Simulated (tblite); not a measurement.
# AlSiH4SF (SMILES [F][Al]([SiH3])[SH]) at GFN2-xTB

What is the vertical ionisation energy of AlSiH4SF at GFN2-xTB? Input form: a Python script.

The results are computed with tblite 0.8.0.

29 further runs of the same task are left out: 29 set aside as unsound or not needed.

### Step 1. The molecule

AlSiH4SF: 8 atoms, total charge 0, spin state singlet. SMILES: `[F][Al]([SiH3])[SH]`. The shape comes from GFN2-xTB, which is rough for such elements, and wasn't checked as a minimum. This is one conformer, not always the lowest.

Bond lengths: F1–Al2 1.663 Å, Al2–Si3 2.412 Å, Al2–S4 2.215 Å, Si3–H5 1.476 Å, Si3–H6 1.475 Å, Si3–H7 1.476 Å, S4–H8 1.331 Å. Angles: F1–Al2–Si3 121.7°, F1–Al2–S4 109.7°, Si3–Al2–S4 128.6°, Al2–Si3–H5 113.1°, Al2–Si3–H6 111.9°, Al2–Si3–H7 112.3°, Al2–S4–H8 89.2°, H5–Si3–H6 106.2°, H5–Si3–H7 106.0°, H6–Si3–H7 106.7°.

### Step 2. Energy and forces at GFN2-xTB

The input, calc.py:

```python
# GFN2-xTB energy and gradient
import json
import numpy as np
from tblite.interface import Calculator

symbols = ["F", "Al", "Si", "S", "H", "H", "H", "H"]
numbers = np.array([9, 13, 14, 16, 1, 1, 1, 1])
positions = np.array([
    [1.011600, -1.873640, -0.915500],
    [-0.029740, -0.836390, -0.136980],
    [0.448670, 1.517870, 0.074050],
    [-1.801890, -1.954920, 0.579900],
    [0.174870, 2.278470, -1.160720],
    [-0.357780, 2.150660, 1.134300],
    [1.863200, 1.775210, 0.405870],
    [-1.308930, -3.057260, 0.019080],
]) / 0.5291772

tb = Calculator("GFN2-xTB", numbers, positions, charge=0, uhf=0)
tb.set("accuracy", 0.1)
tb.add("spin-polarization", 1.0)
result = tb.singlepoint()

print(f"Energy: {result.get('energy'):.8f} Eh")
eps = np.atleast_2d(result.get("orbital-energies")) * 27.211386
occ = np.atleast_2d(result.get("orbital-occupations"))
filled = occ.sum(axis=0) if eps.shape[0] == 1 else occ[0]
homo = np.nonzero(filled > 0.5)[0].max()
print(f"HOMO {eps[0, homo]:.4f} eV")
if homo + 1 < eps.shape[1]:
    print(f"LUMO {eps[0, homo + 1]:.4f} eV, gap {eps[0, homo + 1] - eps[0, homo]:.4f} eV")
mu = result.get("dipole") * 2.541746
print(f"|mu|: {np.linalg.norm(mu):.4f} D, components " + " ".join(f"{c:.4f}" for c in mu))
q = result.get("charges")
g = result.get("gradient")
print("atom     charge      dE/dx        dE/dy        dE/dz   (Eh/bohr)")
for i, s in enumerate(symbols):
    print(f"{s:<2}{i + 1:<3} {q[i]:9.4f} {g[i, 0]:12.7f} {g[i, 1]:12.7f} {g[i, 2]:12.7f}")
print(f"gradient norm {np.linalg.norm(g):.6f} Eh/bohr")
out = {k: np.asarray(result.get(k)).tolist() for k in ("energy", "gradient", "charges", "dipole", "orbital-energies", "orbital-occupations")}
out.update(symbols=symbols, positions=(positions * 0.529177210903).tolist())
json.dump(out, open("results.json", "w"))
```

Command:

```bash
python calc.py
```

Log:

```text
------------------------------------------------------------
  cycle        total energy    energy error   density error
------------------------------------------------------------
      1     -12.74213004718  -1.2805630E+01   3.2918727E-01
      2     -12.89680863799  -1.5467859E-01   2.4827428E-01
      3     -12.92632095580  -2.9512318E-02   1.4192773E-01
      4     -12.92903518307  -2.7142273E-03   3.2692036E-02
      5     -12.93121413987  -2.1789568E-03   2.6036058E-02
      6     -12.93209612559  -8.8198572E-04   1.5493488E-02
      7     -12.93223903814  -1.4291255E-04   4.7385881E-03
      8     -12.93226822799  -2.9189853E-05   1.6829293E-03
      9     -12.93227025496  -2.0269619E-06   6.9514671E-04
     10     -12.93227042992  -1.7496523E-07   2.6957375E-04
     11     -12.93227065209  -2.2217284E-07   8.4302840E-05
     12     -12.93227067836  -2.6263791E-08   2.6028726E-05
     13     -12.93227068039  -2.0272477E-09   6.1929645E-06
     14     -12.93227068040  -1.9412028E-11   1.4145632E-06
------------------------------------------------------------

 total:                                   0.074 sec
Energy: -12.93227068 Eh
HOMO -10.2405 eV
LUMO -6.7500 eV, gap 3.4905 eV
|mu|: 2.0107 D, components 1.1061 1.6487 -0.3184
atom     charge      dE/dx        dE/dy        dE/dz   (Eh/bohr)
F 1     -0.2824   -0.0000483    0.0000350   -0.0000459
Al2      0.3376    0.0001805   -0.0000670    0.0001276
Si3      0.3911   -0.0000263    0.0000695    0.0000066
S 4     -0.3622   -0.0001322    0.0000730    0.0001485
H 5     -0.0943   -0.0000148    0.0000123   -0.0001467
H 6     -0.0963   -0.0000301   -0.0000063    0.0000279
H 7     -0.0945    0.0000619    0.0000148    0.0000458
H 8      0.2011    0.0000093   -0.0001314   -0.0001637
gradient norm 0.000428 Eh/bohr
```

Run time: 0.73 s. Hardware: 1 thread of Intel Xeon at 2.50GHz (Skylake/Cascade Lake), shared host; peak memory 0.066 GiB.

### Step 3. The doublet cation, same level

The input, script.py:

```python
import json
import numpy as np
from tblite.interface import Calculator

symbols = ["F", "Al", "Si", "S", "H", "H", "H", "H"]
numbers = np.array([9, 13, 14, 16, 1, 1, 1, 1])
positions = np.array([  # bohr
    [1.911647, -3.540666, -1.730044],
    [-0.056200, -1.580548, -0.258855],
    [0.847863, 2.868359, 0.139934],
    [-3.405079, -3.694263, 1.095852],
    [0.330456, 4.305684, -2.193443],
    [-0.676106, 4.064158, 2.143516],
    [3.520938, 3.354661, 0.766983],
    [-2.473519, -5.777384, 0.036056],
])

xtb = Calculator("GFN2-xTB", numbers, positions, charge=1, uhf=1)
xtb.set("accuracy", 0.1)
xtb.add("spin-polarization", 1.0)
sp = xtb.singlepoint()

print(f"E(total): {sp.get('energy') * 27.211386:.8f} eV")
eps = np.atleast_2d(sp.get("orbital-energies")) * 27.211386
occ = np.atleast_2d(sp.get("orbital-occupations"))
filled = occ.sum(axis=0) if eps.shape[0] == 1 else occ[0]
homo = np.nonzero(filled > 0.5)[0].max()
print("  MO   occupation   energy/eV")
for i in range(max(0, homo - 4), min(eps.shape[1], homo + 5)):
    print(f"{i + 1:4d} {filled[i]:10.4f} {eps[0, i]:12.4f}")
mu = sp.get("dipole") * 2.541746
print(f"dipole: {np.linalg.norm(mu):.4f} D, components " + " ".join(f"{c:.4f}" for c in mu))
q = sp.get("charges")
g = sp.get("gradient")
print("atom     charge      dE/dx        dE/dy        dE/dz   (Eh/bohr)")
for i, s in enumerate(symbols):
    print(f"{s:<2}{i + 1:<3} {q[i]:9.4f} {g[i, 0]:12.7f} {g[i, 1]:12.7f} {g[i, 2]:12.7f}")
print(f"gradient norm {np.linalg.norm(g):.6f} Eh/bohr")
out = {k: np.asarray(sp.get(k)).tolist() for k in ("energy", "gradient", "charges", "dipole", "orbital-energies", "orbital-occupations")}
out.update(symbols=symbols, positions=(positions * 0.529177210903).tolist())
json.dump(out, open("results.json", "w"))
```

Command:

```bash
python script.py
```

Log:

```text
------------------------------------------------------------
  cycle        total energy    energy error   density error
------------------------------------------------------------
      1     -12.23099474370  -1.2294495E+01   3.5215244E-01
      2     -12.40699151499  -1.7599677E-01   2.6071837E-01
      3     -12.43068333407  -2.3691819E-02   1.7820621E-01
      4     -12.45665887744  -2.5975543E-02   6.6392739E-02
      5     -12.45522543363   1.4334438E-03   4.7838489E-02
      6     -12.45770733635  -2.4819027E-03   1.9700279E-02
      7     -12.45809268886  -3.8535251E-04   5.7497072E-03
      8     -12.45813338861  -4.0699755E-05   3.6674101E-03
      9     -12.45814490774  -1.1519125E-05   2.2498411E-03
     10     -12.45815073990  -5.8321607E-06   6.6418181E-04
     11     -12.45815047532   2.6457904E-07   3.9712631E-04
     12     -12.45815081046  -3.3514237E-07   9.3487875E-05
     13     -12.45815081648  -6.0124545E-09   2.9508562E-05
     14     -12.45815081867  -2.1934330E-09   1.1016742E-05
     15     -12.45815081917  -5.0368598E-10   4.1212919E-06
     16     -12.45815081919  -1.9333868E-11   1.0839321E-06
------------------------------------------------------------

 total:                                   0.022 sec
E(total): -339.00355079 eV
  MO   occupation   energy/eV
   8     1.0000     -17.3932
   9     1.0000     -17.2775
  10     1.0000     -17.2543
  11     1.0000     -16.0915
  12     1.0000     -15.8044
  13     0.0000     -12.2396
  14     0.0000     -12.0560
  15     0.0000     -11.8133
  16     0.0000     -10.2130
dipole: 1.3481 D, components -0.8892 0.8007 0.6210
atom     charge      dE/dx        dE/dy        dE/dz   (Eh/bohr)
F 1     -0.2266    0.0071180   -0.0110614   -0.0062255
Al2      0.4252   -0.0021535    0.0253960    0.0065493
Si3      0.4998   -0.0072810   -0.0298860   -0.0021220
S 4     -0.0325   -0.0005766   -0.0071822   -0.0013342
H 5      0.0302    0.0028289    0.0052183    0.0054816
H 6      0.0272    0.0052717    0.0059721   -0.0036503
H 7      0.0333   -0.0038125    0.0071138   -0.0004710
H 8      0.2434   -0.0013950    0.0044293    0.0017721
gradient norm 0.046269 Eh/bohr
```

It took 0.49 s on 1 thread of Intel Xeon at 2.50GHz (Skylake/Cascade Lake), shared host; peak memory 0.066 GiB.

### Step 4. Summary of results

Level: GFN2-xTB.

| quantity | value |
| --- | --- |
| singlet AlSiH4SF: total energy | -12.93227 Eh |
| singlet AlSiH4SF: dipole moment | 2.01 D |
| singlet AlSiH4SF: HOMO energy | -10.24 eV |
| singlet AlSiH4SF: LUMO energy | -6.75 eV |
| singlet AlSiH4SF: HOMO–LUMO gap | 3.49 eV |
| singlet AlSiH4SF: largest force on an atom | 0.012 eV/Å |
| doublet cation: total energy | -12.45815 Eh |
| doublet cation: HOMO energy (as the program lists it) | -15.80 eV |
| doublet cation: LUMO energy (as the program lists it) | -12.24 eV |
| doublet cation: largest force on an atom | 1.586 eV/Å |
| vertical ionisation energy (to the doublet cation) | 12.901 eV |

In words: The vertical ionisation energy comes to 12.90 eV (1245 kJ/mol). No empirical shift is applied, and without it xTB methods put this difference several eV too high. Mulliken charges (singlet AlSiH4SF) run from -0.36 on S4 to +0.39 on Si3.
